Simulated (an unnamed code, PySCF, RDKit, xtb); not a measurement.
**C2H8N2OW: which of the isomers drawn lies lowest?**

A sample of isomers of C2H8N2OW is drawn. Aim: find which of them has the lowest free energy at 298.15 K, then its properties. The sample is small against all isomers, and the most stable one of this formula need not be in it. One structure proposed beforehand is put among the starts (marked given), to see whether the search confirms or beats it.

The funnel: GFN2-xTB relaxations, single points with a density functional, relaxations at PBE0-D4/def2-SVP, harmonic vibrations (at GFN2-xTB), and a last energy at a higher level. All values are calculated.

2 further runs of the same task are left out: 1 that didn't finish, 1 set aside as unsound or not needed.

## Step 1: Drawing up candidates

Isomers were drawn by moving bonds and hydrogen atoms under normal valences; this is a sample, not all of them. O–O, O–halogen and N–halogen bonds and N–N–N chains are not drawn. That gives 1 candidate.

```
label                      SMILES     spin
 c338  C[N]=[W]([CH3])([NH2])=[O]  singlet
```

Candidates are built by distance geometry, with a force field where one applies, in up to four conformers (letters a to d). 6 more come from a given structure, shaken or with two atoms exchanged.

## Step 2: Cheap relaxation of all starts

All 8 starts are relaxed the same way. One of them, c338b (drawn by moving bonds, embedded by distance geometry and UFF), in full:

start.xyz reads:

```xyz
14
c338b
C     -1.221743     1.112622     0.515589
C      1.596244    -1.214599     0.550204
N     -0.188123     0.835992    -0.476036
N     -1.588242    -2.640538     0.780392
O      0.601421    -0.550517    -1.992628
W     -0.124479    -1.294631    -0.082431
H     -2.146261     0.533688     0.195182
H     -1.438453     2.136157     0.512583
H     -0.901226     0.784898     1.480195
H      1.250270    -1.022051     1.586845
H      2.609204    -0.840607     0.433046
H      1.550033    -2.311191     0.367954
H     -1.395266    -1.943519     1.519677
H     -1.395939    -2.144660    -0.085587
```

On the command line:

```
xtb start.xyz --gfn 2 --opt
```

The program printed, shortened:

```text
* xtb version 6.7.1
[...]
          :  # basis functions                  38          :
[...]
          :  # electrons                        38          :
[...]
          :  Hamiltonian                  GFN2-xTB          :
[...]
          :  net charge                          0          :
          :  unpaired electrons                  0          :
[...]
   *** convergence criteria satisfied after 42 iterations ***
[...]
   *** GEOMETRY OPTIMIZATION CONVERGED AFTER 45 ITERATIONS ***
[...]
   *** convergence criteria satisfied after 4 iterations ***
[...]
         ::                     SUMMARY                     ::
         :::::::::::::::::::::::::::::::::::::::::::::::::::::
         :: total energy             -20.717784822619 Eh    ::
         :: gradient norm              0.000692015914 Eh/a0 ::
         :: HOMO-LUMO gap              2.523887747555 eV    ::
         ::.................................................::
         :: SCC energy               -20.913664567798 Eh    ::
         :: -> isotropic ES            0.033698559803 Eh    ::
         :: -> anisotropic ES          0.009157245279 Eh    ::
         :: -> anisotropic XC          0.009240461622 Eh    ::
         :: -> dispersion             -0.008765790939 Eh    ::
         :: repulsion energy           0.195879745179 Eh    ::
         :: add. restraining           0.000000000000 Eh    ::
         :: total charge               0.000000000000 e     ::
         :::::::::::::::::::::::::::::::::::::::::::::::::::::
[...]
        19        2.0000           -0.3471234              -9.4457 (HOMO)
        20                         -0.2543722              -6.9218 (LUMO)
[...]
     #   Z          covCN         q      C6AA      α(0)
     1   6 C        3.695    -0.001    20.764     6.519
     2   6 C        3.681    -0.204    24.780     7.129
     3   7 N        1.792    -0.355    30.064     8.122
     4   7 N        2.596    -0.381    29.851     8.114
     5   8 O        0.830    -0.487    23.506     6.500
     6  74 W        3.522     0.695   438.091    46.163
     7   1 H        0.923     0.051     2.309     2.376
     8   1 H        0.923     0.053     2.277     2.360
     9   1 H        0.923     0.043     2.404     2.424
    10   1 H        0.923     0.070     2.083     2.257
    11   1 H        0.923     0.080     1.979     2.200
    12   1 H        0.922     0.067     2.121     2.278
    13   1 H        0.859     0.183     1.197     1.714
    14   1 H        0.860     0.184     1.191     1.710
[...]
     #   Z sym  total        # sym  WBO       # sym  WBO       # sym  WBO
 ---------------------------------------------------------------------------
     1   6 C    3.989 --     3 N    1.039     9 H    0.961     7 H    0.949
                             8 H    0.945
     2   6 C    3.918 --     6 W    1.028    11 H    0.915    10 H    0.914
                            12 H    0.909
     3   7 N    3.398 --     6 W    2.175     1 C    1.039
     4   7 N    3.238 --     6 W    1.280    13 H    0.900    14 H    0.889
     5   8 O    2.400 --     6 W    2.175
     6  74 W    7.198 --     3 N    2.175     5 O    2.175     4 N    1.280
                             2 C    1.028
     7   1 H    0.997 --     1 C    0.949
     8   1 H    0.996 --     1 C    0.945
     9   1 H    0.998 --     1 C    0.961
    10   1 H    0.995 --     2 C    0.914
[...]
molecular dipole:
                 x           y           z       tot (Debye)
 q only:       -0.284      -0.449       1.377
   full:       -0.415      -1.149       1.284       4.505
molecular quadrupole (traceless):
[...]
          | TOTAL ENERGY              -20.717784822619 Eh   |
          | GRADIENT NORM               0.000692015914 Eh/α |
          | HOMO-LUMO GAP               2.523887747555 eV   |
           -------------------------------------------------
[...]
```

## Step 3: What the search left

8 of the 8 relaxations converged; the search merged 2 into others by its test of bonds and energy. 6 distinct structures remain:

```
label    start                     SMILES after     spin  energy (kcal/mol)           note
 c976  altered   [CH3][N]([CH3])[WH]([NH])[O] ‡  singlet                0.0               
 c569  altered  [CH2][N][WH]([CH3])([NH2])[O] ‡  singlet               12.2               
c338b    drawn       C[N]=[W]([CH3])([NH2])=[O]  singlet               35.5               
 c223  altered   [CH3][N][W]([CH3])([NH2])[O] ‡  triplet               90.2               
 c500  altered    [CH3][N][W]([CH3])[N].[OH2] ‡  singlet              112.7  loosely bound
 c916  altered   [CH3][C][W]([NH2])([NH3])[O] ‡  singlet              112.9
```

‡ marks the bonded skeleton alone, with all bonds drawn single: no Lewis structure was assigned that passes a check against the bond lengths.

GFN2-xTB has no spin polarisation, so it can't rank spin states and is rough for open shells.

## Step 4: Single points on the low minima

A choice of the minima (the low ones first, few conformers of a pattern, up to a cap) and the lowest that fell apart get a single point at r2SCAN-D4/def2-SVP on the tight-binding geometry. Some singlets are also tried as triplets at the same geometry (label ending in t). The first, c338b:

input.yaml reads:

```yaml
crystal:
  periodic: [false, false, false]
  atoms:
    - symbol: C
      position_ang: [-1.257643, 1.720890, 0.607281]
    - symbol: C
      position_ang: [1.763335, -1.372923, 0.695455]
    - symbol: "N"
      position_ang: [-0.830946, 0.370385, 0.475104]
    - symbol: N
      position_ang: [-1.311697, -2.693144, 0.340415]
    - symbol: O
      position_ang: [0.154769, -1.098196, -1.904266]
    - symbol: W
      position_ang: [-0.218774, -1.142871, -0.256668]
    - symbol: H
      position_ang: [-2.318204, 1.817972, 0.338747]
    - symbol: H
      position_ang: [-0.674927, 2.383255, -0.049353]
    - symbol: H
      position_ang: [-1.143402, 2.072985, 1.641048]
    - symbol: H
      position_ang: [1.769277, -1.246516, 1.790537]
    - symbol: H
      position_ang: [2.511071, -0.665581, 0.302255]
    - symbol: H
      position_ang: [2.165565, -2.382256, 0.492256]
    - symbol: H
      position_ang: [-2.064724, -2.754715, 1.032424]
    - symbol: H
      position_ang: [-1.336263, -3.568240, -0.200250]
basis:
  gaussian: {orbitals: def2-SVP}
hamiltonian: {xc: r2scan, dispersion: d4}
scf: {lower_state_search: off}
output: {orbitals: {seedname: orbitals}}
```

On the command line:

```
dft run input.yaml --threads 2 --pin off --max-ram 6090MiB --events-out events.jsonl --progress --plain --runs-dir runs
```

The program printed, shortened:

```text
Warning: RAYON_NUM_THREADS=2 ignored (pool sized by the plan → 2); use --threads N
Functional definition: r2SCAN
  name "r2SCAN"
[...]
1574 factors; their error is unknown
[...]
mean field -9051.74437065 eV, -332.6454701287 hartree, gradient 7.0e-6 eV, S^2 0.000000; 0 other end points of the search recorded, 0 dependent functions left out
reference -9051.74439416 eV, -332.6454709926 hartree; 28, 28 occupied and 114, 114 virtual orbitals, 1574 factors
Total energy: -9051.82629704 eV, -332.6484808680 hartree
Checks for a lower state left out: stability, starts, cluster_reference, orbital_swaps, neighbouring_geometries, increment
```

It took 2.2 s on 2 threads of Intel Xeon 6975P-C (Granite Rapids), shared host; peak memory 0.19 GiB.

Relative energies in kcal/mol, each column from its lowest structure that stays in one piece:

```
label                           SMILES     spin  GFN2-xTB  r2SCAN-D4/def2-SVP
c338b       C[N]=[W]([CH3])([NH2])=[O]  singlet      35.5                 0.0
 c976   [CH3][N]([CH3])[WH]([NH])[O] ‡  singlet       0.0                17.6
 c569  [CH2][N][WH]([CH3])([NH2])[O] ‡  singlet      12.2                47.2
 c223   [CH3][N][W]([CH3])([NH2])[O] ‡  triplet      90.2                60.4
c569t  [CH2][N][WH]([CH3])([NH2])[O] ‡  triplet         –                87.6
c976t   [CH3][N]([CH3])[WH]([NH])[O] ‡  triplet         –                96.2
```

‡ marks the bonded skeleton alone, with all bonds drawn single: no Lewis structure was assigned that passes a check against the bond lengths.

## Step 5: Relaxing the best candidates

3 candidates are relaxed at PBE0-D4/def2-SVP (chosen among the lowest in one piece). The first, c338b:

input.yaml: that of step 4 with these lines changed.

```diff
@@ -9,3 +9,3 @@
       position_ang: [-0.830946, 0.370385, 0.475104]
-    - symbol: N
+    - symbol: "N"
       position_ang: [-1.311697, -2.693144, 0.340415]
@@ -32,5 +32,14 @@
 basis:
-  gaussian: {orbitals: def2-SVP}
-hamiltonian: {xc: r2scan, dispersion: d4}
-scf: {lower_state_search: off}
-output: {orbitals: {seedname: orbitals}}
+  gaussian:
+    orbitals: def2-SVP
+total_charge: 0
+magnetization:
+  spin_polarized: false
+  initial_magnetization: 0
+hamiltonian:
+  xc: {name: PBE0}
+  dispersion: d4
+scf:
+  lower_state_search: "off"
+relax:
+  f_tol: 0.006
```

On the command line:

```
dft run input.yaml --threads 2 --pin off --max-ram 6090MiB --events-out events.jsonl --progress --plain --runs-dir runs
```

The program printed, shortened:

```text
Warning: RAYON_NUM_THREADS=2 ignored (pool sized by the plan → 2); use --threads N
[...]
Functional definition: PBE0
  name "PBE0"
[...]
1578 factors; integrals over basis functions are off by at most 3.7e-4 eV
[...]
mean field -9045.88465967 eV, -332.4301297220 hartree, gradient 4.8e-6 eV, S^2 0.000000; 0 other end points of the search recorded, 0 dependent functions left out
[...]
reference -9045.88471215 eV, -332.4301316508 hartree; 28, 28 occupied and 114, 114 virtual orbitals, 1578 factors
relax step   1: F+E_penalty+E_count = -9046.15576130 eV  Δ(F+E_penalty+E_count) = +0.000e0 eV  max|allowed force component| = 3.296e0 eV/Å  Δτ_max = 0.0000 Å  (18 SCF iters, accepted)
[...]
relax step   6: F+E_penalty+E_count = -9046.36192656 eV  Δ(F+E_penalty+E_count) = -3.173e-3 eV  max|allowed force component| = 6.099e-2 eV/Å  Δτ_max = 0.1020 Å  (22 SCF iters, accepted)
[...]
Atom 5 at    -0.142679    -1.153392    -0.173529 Å, force     0.001548    -0.000068    -0.001036 eV/Å
Atom 6 at    -2.289383     1.720872     0.874705 Å, force     0.001035    -0.000143    -0.000363 eV/Å
Atom 7 at    -1.146275     2.127045    -0.438905 Å, force    -0.000045    -0.000130     0.000973 eV/Å
Atom 8 at    -0.640349     2.246387     1.270399 Å, force    -0.000358    -0.000504    -0.000949 eV/Å
Atom 9 at     1.617958    -1.476540     1.871641 Å, force     0.000052     0.000030     0.000058 eV/Å
Atom 10 at     2.390695    -0.521154     0.577252 Å, force    -0.000093    -0.000000     0.000100 eV/Å
Atom 11 at     2.246164    -2.292208     0.402173 Å, force    -0.000197    -0.000007    -0.000052 eV/Å
Atom 12 at    -2.047505    -2.657048     0.949212 Å, force    -0.000106     0.000524     0.000654 eV/Å
Atom 13 at    -1.384677    -3.479905    -0.338669 Å, force     0.000718    -0.000096    -0.000665 eV/Å
Dipole moment:    -0.349952    -0.197588     0.475611 e Å
Checks for a lower state left out: stability, starts, cluster_reference, orbital_swaps, neighbouring_geometries, increment
```

Wall time 65 s (2 threads of Intel Xeon 6975P-C (Granite Rapids), shared host); peak memory 0.37 GiB.

Energy change by step (eV): 0.0000, -0.1244, -0.1929, -0.2002, -0.2030, -0.2062, -0.2071, -0.2080, -0.2063, -0.2089, -0.2095, -0.2106, -0.2115, -0.2116, -0.2124, -0.2126, -0.2128, -0.2129, -0.2129, -0.2129, -0.2129.

After the run. Bond lengths: C1–N3 1.419 Å, C2–W6 2.124 Å, N3–W6 1.755 Å, N4–W6 1.953 Å, O5–W6 1.716 Å, C1–H7 1.104 Å, C1–H8 1.105 Å, C1–H9 1.104 Å, C2–H10 1.102 Å, C2–H11 1.102 Å, C2–H12 1.103 Å, N4–H13 1.016 Å, N4–H14 1.018 Å. Some angles: C1–N3–W6 154.7°, C2–W6–N3 103.7°, C2–W6–N4 109.6°, C2–W6–O5 106.1°, N3–W6–N4 109.2°, N3–W6–O5 112.9°, N4–W6–O5 114.6°, N3–C1–H7 110.6°, N3–C1–H8 112.6°, N3–C1–H9 110.3°.

## Step 6: Ranking at PBE0-D4/def2-SVP

```
label     spin  r2SCAN-D4/def2-SVP (kcal/mol)  PBE0-D4/def2-SVP, relaxed (kcal/mol)  time
c338b  singlet                            0.0                                   0.0  65 s
 c976  singlet                           17.6                                  17.4  34 s
 c569  singlet                           47.2                                  40.5  67 s
```

c338b: Bond lengths: C1–N3 1.419 Å, C2–W6 2.124 Å, N3–W6 1.755 Å, N4–W6 1.953 Å, O5–W6 1.716 Å, C1–H7 1.104 Å, C1–H8 1.105 Å, C1–H9 1.104 Å, C2–H10 1.102 Å, C2–H11 1.102 Å, C2–H12 1.103 Å, N4–H13 1.016 Å, N4–H14 1.018 Å. Some angles: C1–N3–W6 154.7°, C2–W6–N3 103.7°, C2–W6–N4 109.6°, C2–W6–O5 106.1°, N3–W6–N4 109.2°, N3–W6–O5 112.9°, N4–W6–O5 114.6°, N3–C1–H7 110.6°, N3–C1–H8 112.6°, N3–C1–H9 110.3°.

c976: Bond lengths: C1–N3 1.449 Å, C2–N3 1.452 Å, N3–W6 1.939 Å, N4–W6 1.763 Å, O5–W6 1.714 Å, C1–H7 1.098 Å, C1–H8 1.104 Å, C1–H9 1.106 Å, C2–H10 1.100 Å, C2–H11 1.104 Å, C2–H12 1.105 Å, W6–H13 1.722 Å, N4–H14 1.018 Å. Some angles: C1–N3–C2 113.4°, C1–N3–W6 125.5°, C2–N3–W6 120.7°, N3–W6–N4 110.4°, N3–W6–O5 115.2°, N4–W6–O5 115.7°, N3–C1–H7 110.5°, N3–C1–H8 110.4°, N3–C1–H9 110.9°, N3–C2–H10 111.1°.

c569: Bond lengths: C1–N3 1.253 Å, C2–W6 2.128 Å, N3–W6 1.924 Å, N4–W6 1.956 Å, O5–W6 1.709 Å, C1–H7 1.107 Å, C1–H8 1.106 Å, W6–H9 1.735 Å, C2–H10 1.102 Å, C2–H11 1.102 Å, C2–H12 1.104 Å, N4–H13 1.012 Å, N4–H14 1.020 Å. Some angles: C1–N3–W6 156.0°, C2–W6–N3 97.1°, C2–W6–N4 97.0°, C2–W6–O5 110.9°, N3–W6–N4 143.1°, N3–W6–O5 103.7°, N4–W6–O5 102.7°, N3–C1–H7 122.5°, N3–C1–H8 121.0°, C2–W6–H9 125.8°.

## Step 7: Harmonic analysis of the finalists

The lowest few go on as finalists. In this search the thermal terms come from GFN2-xTB at its own nearest minimum. The first, c338b:

start.xyz reads:

```xyz
14
c338b
C     -1.234941     1.652385     0.554685
C      1.740991    -1.387289     0.780462
N     -0.799064     0.302103     0.554543
N     -1.293626    -2.667920     0.268165
O      0.190129    -0.972291    -1.847149
W     -0.142679    -1.153392    -0.173529
H     -2.289383     1.720872     0.874705
H     -1.146275     2.127045    -0.438905
H     -0.640349     2.246387     1.270399
H      1.617958    -1.476540     1.871641
H      2.390695    -0.521154     0.577252
H      2.246164    -2.292208     0.402173
H     -2.047505    -2.657048     0.949212
H     -1.384677    -3.479905    -0.338669
```

On the command line:

```
xtb start.xyz --gfn 2 --ohess tight
```

The program printed, shortened:

```text
* xtb version 6.7.1
[...]
          :  # basis functions                  38          :
[...]
          :  # electrons                        38          :
[...]
          :  Hamiltonian                  GFN2-xTB          :
[...]
          :  net charge                          0          :
          :  unpaired electrons                  0          :
[...]
   *** convergence criteria satisfied after 24 iterations ***
[...]
   *** GEOMETRY OPTIMIZATION CONVERGED AFTER 10 ITERATIONS ***
[...]
   *** convergence criteria satisfied after 4 iterations ***
[...]
         ::                     SUMMARY                     ::
         :::::::::::::::::::::::::::::::::::::::::::::::::::::
         :: total energy             -20.717938552948 Eh    ::
         :: gradient norm              0.000184953231 Eh/a0 ::
         :: HOMO-LUMO gap              2.523462412858 eV    ::
         ::.................................................::
         :: SCC energy               -20.913602418488 Eh    ::
         :: -> isotropic ES            0.033843367848 Eh    ::
         :: -> anisotropic ES          0.009103136454 Eh    ::
         :: -> anisotropic XC          0.009204771000 Eh    ::
         :: -> dispersion             -0.008772445394 Eh    ::
         :: repulsion energy           0.195663865540 Eh    ::
         :: add. restraining           0.000000000000 Eh    ::
         :: total charge               0.000000000000 e     ::
         :::::::::::::::::::::::::::::::::::::::::::::::::::::
[...]
        19        2.0000           -0.3469983              -9.4423 (HOMO)
        20                         -0.2542636              -6.9189 (LUMO)
[...]
molecular dipole:
                 x           y           z       tot (Debye)
 q only:       -0.331      -0.457       1.355
   full:       -0.462      -1.155       1.255       4.492
molecular quadrupole (traceless):
[...]
          | TOTAL ENERGY              -20.717938555185 Eh   |
          | TOTAL ENTHALPY            -20.607129414307 Eh   |
          | TOTAL FREE ENERGY         -20.655568636201 Eh   |
          | GRADIENT NORM               0.000184454077 Eh/α |
[...]
```

## Step 8: Zero-point energy and free-energy terms

As xtb prints them, at 298.15 K, with its own treatment of low modes:

```
label                           SMILES     spin  lowest mode (cm⁻¹)  zero-point (kcal/mol)  G − E (kcal/mol)
c338b       C[N]=[W]([CH3])([NH2])=[O]  singlet                  46                   62.3              39.1
 c976   [CH3][N]([CH3])[WH]([NH])[O] ‡  singlet                  65                   62.9              41.0
 c569  [CH2][N][WH]([CH3])([NH2])[O] ‡  singlet                  56                   58.5              35.4
```

‡ marks the bonded skeleton alone, with all bonds drawn single: no Lewis structure was assigned that passes a check against the bond lengths.

## Step 9: The final energy

Each finalist gets a single point at CCSD(T)/def2-SVP + MP2/def2-TZVPP - MP2/def2-SVP.

c338b, CCSD(T)/def2-SVP:

input.yaml reads:

```yaml
crystal:
  periodic: [false, false, false]
  atoms:
    - symbol: C
      position_ang: [-1.234941, 1.652385, 0.554685]
    - symbol: C
      position_ang: [1.740991, -1.387289, 0.780462]
    - symbol: N
      position_ang: [-0.799064, 0.302103, 0.554543]
    - symbol: "N"
      position_ang: [-1.293626, -2.667920, 0.268165]
    - symbol: O
      position_ang: [0.190129, -0.972291, -1.847149]
    - symbol: W
      position_ang: [-0.142679, -1.153392, -0.173529]
    - symbol: H
      position_ang: [-2.289383, 1.720872, 0.874705]
    - symbol: H
      position_ang: [-1.146275, 2.127045, -0.438905]
    - symbol: H
      position_ang: [-0.640349, 2.246387, 1.270399]
    - symbol: H
      position_ang: [1.617958, -1.476540, 1.871641]
    - symbol: H
      position_ang: [2.390695, -0.521154, 0.577252]
    - symbol: H
      position_ang: [2.246164, -2.292208, 0.402173]
    - symbol: H
      position_ang: [-2.047505, -2.657048, 0.949212]
    - symbol: H
      position_ang: [-1.384677, -3.479905, -0.338669]
basis:
  gaussian:
    orbitals: def2-SVP
correlation:
  method: ccsd_t
  frozen_orbitals: {W: 0, "N": 1, O: 1, C: 1, H: 0}
```

On the command line:

```
dft run input.yaml --threads 2 --pin off --max-ram 6090MiB --events-out events.jsonl --progress --plain --runs-dir runs
```

The program printed, shortened:

```text
Warning: RAYON_NUM_THREADS=2 ignored (pool sized by the plan → 2); use --threads N
Functional definition: HF
  name "HF"
[...]
1438 factors; integrals over basis functions are off by at most 1.5e-3 eV
[...]
mean field -8990.13338430 eV, -330.3813081419 hartree, gradient 2.8e-6 eV, S^2 0.000000; 0 other end points of the search recorded, 0 dependent functions left out
5 core orbitals not correlated: weight in the atoms' cores, before any rotation towards them, 1.000 or more for the frozen orbitals, at most 0.000 for the correlated occupied ones
reference -8990.13338430 eV, -330.3813081419 hartree; 23, 23 occupied and 114, 114 virtual orbitals, 1438 factors
second order -33.21647172 eV of doubles, -0.00000000 eV of singles
cycle   1  -30.84608054 eV  change     2.4e0 eV  update   2.7e-1
[...]
cycle  14  -32.78408940 eV  change    1.1e-5 eV  update   3.7e-6
perturbative correction -1.51875701 eV, -0.0558132905 hartree
Total energy: -9024.43623071 eV, -331.6419144958 hartree
```

Wall time 29 s (2 threads of Intel Xeon 6975P-C (Granite Rapids), shared host); peak memory 1.4 GiB.

(Part 1 of 2 ends here.)
